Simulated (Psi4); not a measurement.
# Si2H4ClF (SMILES F[SiH]([SiH3])Cl) at CCSD(T)/def2-SVP

Aim: the vertical singlet–triplet gap of Si2H4ClF at CCSD(T)/def2-SVP, from 2 runs. 

The calculation is run with Psi4 1.11.

1 further run of the same task is left out (set aside as unsound or not needed).

### Step 1. The structure to begin with

Si2H4ClF has 8 atoms, charge 0, and is taken as a singlet. As SMILES, `F[SiH]([SiH3])Cl`. Geometry: relaxed at PBE0-D4/def2-TZVP.

Bond lengths: F1–Si2 1.597 Å, Si2–Si3 2.339 Å, Si2–Cl4 2.049 Å, Si2–H5 1.481 Å, Si3–H6 1.487 Å, Si3–H7 1.486 Å, Si3–H8 1.485 Å. Some angles: F1–Si2–Si3 109.8°, F1–Si2–Cl4 107.9°, Si3–Si2–Cl4 109.0°, F1–Si2–H5 107.2°, Si3–Si2–H5 115.4°, Cl4–Si2–H5 107.3°, Si2–Si3–H6 110.0°, Si2–Si3–H7 108.3°, Si2–Si3–H8 109.2°, H6–Si3–H7 109.5°.

### Step 2. A single-point energy at CCSD(T)/def2-SVP

Input file input.json:

```json
{
  "schema_name": "qcschema_input",
  "schema_version": 1,
  "molecule": {
    "schema_name": "qcschema_molecule",
    "schema_version": 2,
    "symbols": ["F", "Si", "Si", "Cl", "H", "H", "H", "H"],
    "geometry": [-2.51144602, 3.3954599, 0.30462385, -0.72357613, 1.53596939, -1.26177013, 1.01856238, -1.49855282, 1.4386485, -2.89902885, -0.24585337, -3.92288246, 1.12741061, 3.12825263, -2.63106568, 2.56190171, -0.24774309, 3.42475066, 2.65223062, -3.20081811, -0.08390384, -1.05182156, -2.97461789, 2.62596342],
    "molecular_charge": 0,
    "molecular_multiplicity": 1,
    "fix_symmetry": "c1"
  },
  "driver": "energy",
  "model": {
    "method": "ccsd(t)",
    "basis": "def2-SVP"
  },
  "keywords": {
    "puream": true,
    "e_convergence": 1e-09,
    "d_convergence": 1e-08,
    "scf_type": "pk",
    "num_frozen_docc": 16
  }
}
```

Command:

```
$ psi4 --qcschema input.json -n 1 --memory 2200MB
```

stdout:

```text
[...]
  Running in c1 symmetry.
[...]
  Nuclear repulsion =  276.204993575526203
[...]
  Multiplicity = 1
[...]
  Nalpha       = 29
  Nbeta        = 29
[...]
    Number of basis functions: 88
[...]
   @RHF iter   1: -1138.76263482745958   -6.53088e-01   3.66532e-03 ADIIS/DIIS
[...]
   @RHF iter  11: -1138.82592593828508   -1.36424e-12   2.80128e-09 DIIS
[...]
    Orbital Energies [Eh]
    ---------------------
    Doubly Occupied:
       1A   -104.795907     2A    -68.842720     3A    -68.766454
       4A    -26.290819     5A    -10.560782     6A     -8.035246
       7A     -8.032748     8A     -8.032661     9A     -6.207625
      10A     -6.141857    11A     -4.319284    12A     -4.317885
      13A     -4.316378    14A     -4.251810    15A     -4.251589
      16A     -4.251565    17A     -1.574618    18A     -1.106308
      19A     -0.787248    20A     -0.733617    21A     -0.683075
      22A     -0.678616    23A     -0.627555    24A     -0.533012
      25A     -0.506111    26A     -0.500536    27A     -0.492574
      28A     -0.476192    29A     -0.415502
[...]
  @RHF Final Energy: -1138.82592593828508
   => Energetics <=
    Nuclear Repulsion Energy =            276.2049935755262027
    One-Electron Energy =               -2129.0012434208738341
    Two-Electron Energy =                 713.9703239070623795
    Total Energy =                      -1138.8259259382853088
[...]
 Multipole Moments:
 ------------------------------------------------------------------------------------
     Multipole            Electronic (a.u.)      Nuclear  (a.u.)        Total (a.u.)
 ------------------------------------------------------------------------------------
 L = 1.  Multiply by 2.5417464519 to convert [e a0] to [Debye]
 Dipole X            :         -5.8131471            6.5030866            0.6899396
 Dipole Y            :          3.4734418           -3.6919599           -0.2185181
 Dipole Z            :         -4.3338650            4.5109509            0.1770859
 Magnitude           :                                                    0.7450679
[...]
      * MP2 total energy                      = -1139.338257680210518
[...]
      * CCSD total energy                     = -1139.387312044484815
[...]
      * CCSD(T) total energy                  = -1139.398579545784514
[...]
```

The result, in JSON:

```text
{
 "driver": "energy",
 "model": {
  "method": "ccsd(t)",
  "basis": "def2-SVP"
 },
 "success": true,
 "return_result": -1139.3985795457845,
 "properties": {
  "calcinfo_nbasis": 88,
  "calcinfo_nmo": 88,
  "calcinfo_nalpha": 29,
  "calcinfo_nbeta": 29,
  "calcinfo_natom": 8,
  "nuclear_repulsion_energy": 276.2049935755262,
  "return_energy": -1139.3985795457845,
  "scf_one_electron_energy": -2129.001243420874,
  "scf_two_electron_energy": 713.9703239070624,
  "scf_dipole_moment": [0.6899395518195659, -0.2185180912815734, 0.1770858824461854],
  "scf_total_energy": -1138.825925938285,
  "scf_iterations": 11,
  "mp2_same_spin_correlation_energy": -0.12031361237419685,
  "mp2_opposite_spin_correlation_energy": -0.39201812955495324,
  "mp2_singles_energy": -6.2122287422624875e-28,
  "mp2_doubles_energy": -0.5123317419291501,
  "mp2_correlation_energy": -0.5123317419291501,
  "mp2_total_energy": -1139.3382576802105,
  "ccsd_same_spin_correlation_energy": -0.11366608096255498,
  "ccsd_opposite_spin_correlation_energy": -0.4477200252409191,
  "ccsd_singles_energy": 0.0,
  "ccsd_doubles_energy": -0.5613861062034741,
  "ccsd_correlation_energy": -0.5613861062034742,
  "ccsd_total_energy": -1139.3873120444848,
  "ccsd_iterations": 16,
  "ccsd_prt_pr_correlation_energy": -0.5726536075030114,
  "ccsd_prt_pr_total_energy": -1139.3985795457845
 }
}
```

Wall time 14 s (1 thread of AMD EPYC 9R45 (Zen 5), shared host); peak memory 0.53 GiB.

### Step 3. The triplet

Input file clfh4si2.inp:

```
memory 2.2 GB

molecule m {
  0 3
  F     -2.51144602     3.39545990     0.30462385
  Si    -0.72357613     1.53596939    -1.26177013
  Si     1.01856238    -1.49855282     1.43864850
  Cl    -2.89902885    -0.24585337    -3.92288246
  H      1.12741061     3.12825263    -2.63106568
  H      2.56190171    -0.24774309     3.42475066
  H      2.65223062    -3.20081811    -0.08390384
  H     -1.05182156    -2.97461789     2.62596342
  units bohr
  symmetry c1
}

set basis def2-SVP
set reference uhf
set puream true
set e_convergence 1e-09
set d_convergence 1e-08
set scf_type pk
set num_frozen_docc 16
set maxiter 100

e = energy("ccsd(t)")
print_variables()
```

Command:

```
$ psi4 -i clfh4si2.inp -o clfh4si2.out -n 1
```

clfh4si2.out:

```text
[...]
  Running in c1 symmetry.
[...]
  Nuclear repulsion =  276.204993575526203
[...]
  Multiplicity = 3
[...]
  Nalpha       = 30
  Nbeta        = 28
[...]
    Number of basis functions: 88
[...]
   @UHF iter   1: -1138.49567586627495   -3.86129e-01   3.84509e-03 DIIS/ADIIS
[...]
   @UHF iter  24: -1138.58795009753703   -1.09139e-11   7.10886e-09 DIIS
[...]
   @S^2 Observed:                2.009121849E+00
[...]
    Orbital Energies [Eh]
    ---------------------
    Alpha Occupied:
       1A   -104.806229     2A    -68.872229     3A    -68.818958
       4A    -26.291969     5A    -10.570274     6A     -8.045696
       7A     -8.042596     8A     -8.042046     9A     -6.233268
      10A     -6.188735    11A     -4.349006    12A     -4.344877
      13A     -4.341592    14A     -4.305345    15A     -4.296769
      16A     -4.296194    17A     -1.580946    18A     -1.117081
      19A     -0.838566    20A     -0.754930    21A     -0.690925
      22A     -0.681158    23A     -0.653040    24A     -0.550603
      25A     -0.538881    26A     -0.528844    27A     -0.522578
      28A     -0.488776    29A     -0.468656    30A     -0.172142
    Alpha Virtual:
[...]
  @UHF Final Energy: -1138.58795009753703
   => Energetics <=
    Nuclear Repulsion Energy =            276.2049935755262027
    One-Electron Energy =               -2127.8112673305022327
    Two-Electron Energy =                 713.0183236574389412
    Total Energy =                      -1138.5879500975370320
  UHF NO Occupations:
  HONO-2 :   28  A 1.9979779
  HONO-1 :   29  A 1.0000000
  HONO-0 :   30  A 1.0000000
  LUNO+0 :   31  A 0.0020221
  LUNO+1 :   32  A 0.0011532
[...]
 Multipole Moments:
 ------------------------------------------------------------------------------------
     Multipole            Electronic (a.u.)      Nuclear  (a.u.)        Total (a.u.)
 ------------------------------------------------------------------------------------
 L = 1.  Multiply by 2.5417464519 to convert [e a0] to [Debye]
 Dipole X            :         -5.7495431            6.5030866            0.7535435
 Dipole Y            :          3.2804834           -3.6919599           -0.4114765
 Dipole Z            :         -4.2556149            4.5109509            0.2553360
 Magnitude           :                                                    0.8957328
[...]
      * MP2 total energy                      = -1139.096908258396525
[...]
      * CCSD total energy                     = -1139.147412901902044
[...]
      * CCSD(T) total energy                     = -1139.160698150491726
[...]
```

Wall time 66 s (1 thread of AMD EPYC 9R45 (Zen 5), shared host); peak memory 0.52 GiB.

### Step 4. What came out

At CCSD(T)/def2-SVP, 16 core orbitals frozen:

```
                                                           quantity           value
                                              singlet: total energy  -1139.39858 Eh
                       singlet: HOMO energy (Hartree–Fock orbitals)       -11.31 eV
                       singlet: LUMO energy (Hartree–Fock orbitals)         3.11 eV
                     singlet: HOMO–LUMO gap (Hartree–Fock orbitals)        14.42 eV
              singlet: correlation energy (16 core orbitals frozen)      -572.7 mEh
                                            singlet: (T) correction      -11.27 mEh
                                             singlet: T1 diagnostic           0.011
                                              triplet: total energy  -1139.16070 Eh
triplet: HOMO energy (Hartree–Fock orbitals) (highest over α and β)        -4.68 eV
 triplet: LUMO energy (Hartree–Fock orbitals) (lowest over α and β)        -2.73 eV
              triplet: correlation energy (16 core orbitals frozen)      -572.7 mEh
                                            triplet: (T) correction      -13.29 mEh
                         triplet: ⟨S²⟩ of the reference determinant           2.009
                                             triplet: T1 diagnostic           0.032
                   vertical energy of the triplet above the singlet        6.473 eV
```

At this shape the triplet lies 6.47 eV (149 kcal/mol) above the singlet. The triples (singlet) make up 2.0 % of the correlation energy. The triples (triplet) make up 2.3 % of the correlation energy.
